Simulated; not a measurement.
# HfRu: how the settings move a single-point run

Question: which choices in the input matter for HfRu?

Program: an electronic-structure code. Level of theory: reference: DFT, PBEsol, PAW with the program's default frozen-core files, fully relativistic files with spin-orbit coupling; levels and slopes on a fine mesh. These are calculated values, not measurements.

**1. The system as given**

Symmetry: Pm-3m, No. 221, cubic system. Conventional cell: a = 3.209 Å, b = 3.209 Å, c = 3.209 Å, α = 90.00°, β = 90.00°, γ = 90.00°. Hf (site symmetry m-3m) is surrounded by 8 Ru at 2.78 Å. Ru (site symmetry m-3m) has 8 Hf at 2.78 Å as nearest neighbours.

Coordinates:

```xyz
2
Lattice="3.2087 0.0000 0.0000 0.0000 3.2087 0.0000 0.0000 0.0000 3.2087" Properties=species:S:1:pos:R:3 pbc="T T T"
Hf    0.0000    0.0000    0.0000
Ru    1.6043    1.6043    1.6043
```

**2. The reference run**

input.yaml

```yaml
crystal:
  lattice:
    - [3.20869333392, 0.0, 0.0]
    - [0.0, 3.20869333392, 0.0]
    - [0.0, 0.0, 3.20869333392]
  atoms:
    - { symbol: Hf, position: [0.0, 0.0, 0.0] }
    - { symbol: Ru, position: [0.5, 0.5, 0.5] }
kpoints:
  mp_grid: { grid: [12, 12, 12] }
scf:
  occupations: { method: fermi_dirac, width: 0.1 }
hamiltonian:
  xc: pbesol
  pseudopotentials: { kind: paw_fr }
magnetization:
  noncollinear: true
  spin_orbit: true
output:
  forces: true
  stress: true
  eigenvalues: true
  eigenstates:
    nscf_kmesh: { grid: [14, 14, 14] }
    de_dk: true
    e_range: [-14, 14]
checkpoint:
  write: ck
  write_wavefunctions: false
```

The run is started by

```bash
dft run input.yaml --threads 1 --pin off --max-ram 3072MiB --backend cpu --events-out ev --progress --plain --runs-dir out
```

**3. Changed: xc revpbe, dispersion d3bjatm**

input.yaml, as its differences from that of step 2:

```diff
@@ -13,4 +13,5 @@
 hamiltonian:
-  xc: pbesol
+  xc: revpbe
   pseudopotentials: { kind: paw_fr }
+  dispersion: d3bjatm
 magnetization:
```

**Question.** What will these runs give? Wanted: for each run, ending; energy change; pressure; gap; force.

**Answer**, as computed:

```csv
run,ending,energy change,pressure (GPa),gap (eV),force (eV/Å),cycles,time
reference,converged,-,-0.2,0.00,0.00,-,49 s
"1: xc revpbe, dispersion d3bjatm",converged,not comparable,1.0,0.00,0.00,14,50 s
```

Residual by cycle in the longest SCF loop of each run; runs are numbered as in the table. The quantity is the density residual dr2, in eV.

```csv
cycle,reference,run 1
1,58.6,54.7
2,3.76,3.36
3,0.08,0.0819
5,0.00424,0.00408
6,0.00197,0.00121
7,1.2e-4,3.8e-4
8,2.1e-5,9.8e-5
9,1.2e-6,2.1e-5
10,1.5e-8,9.6e-8
12,7.8e-12,3.3e-9
13,-,5.2e-11
14,-,1.7e-12
```

Total energies don't compare across a change of functional; the pressure goes from -0.2 to 1.0 GPa. The dispersion term changed too.

Cost: of two timed runs behind this (inputs of 2 atoms), the shorter took 49 s of wall time and the longer 50 s, on one thread of Intel Xeon Platinum 8488C (Sapphire Rapids). Among them: PBEsol band structure with spin-orbit coupling, 49 s. The hosts were shared with other jobs. The program was a development build.
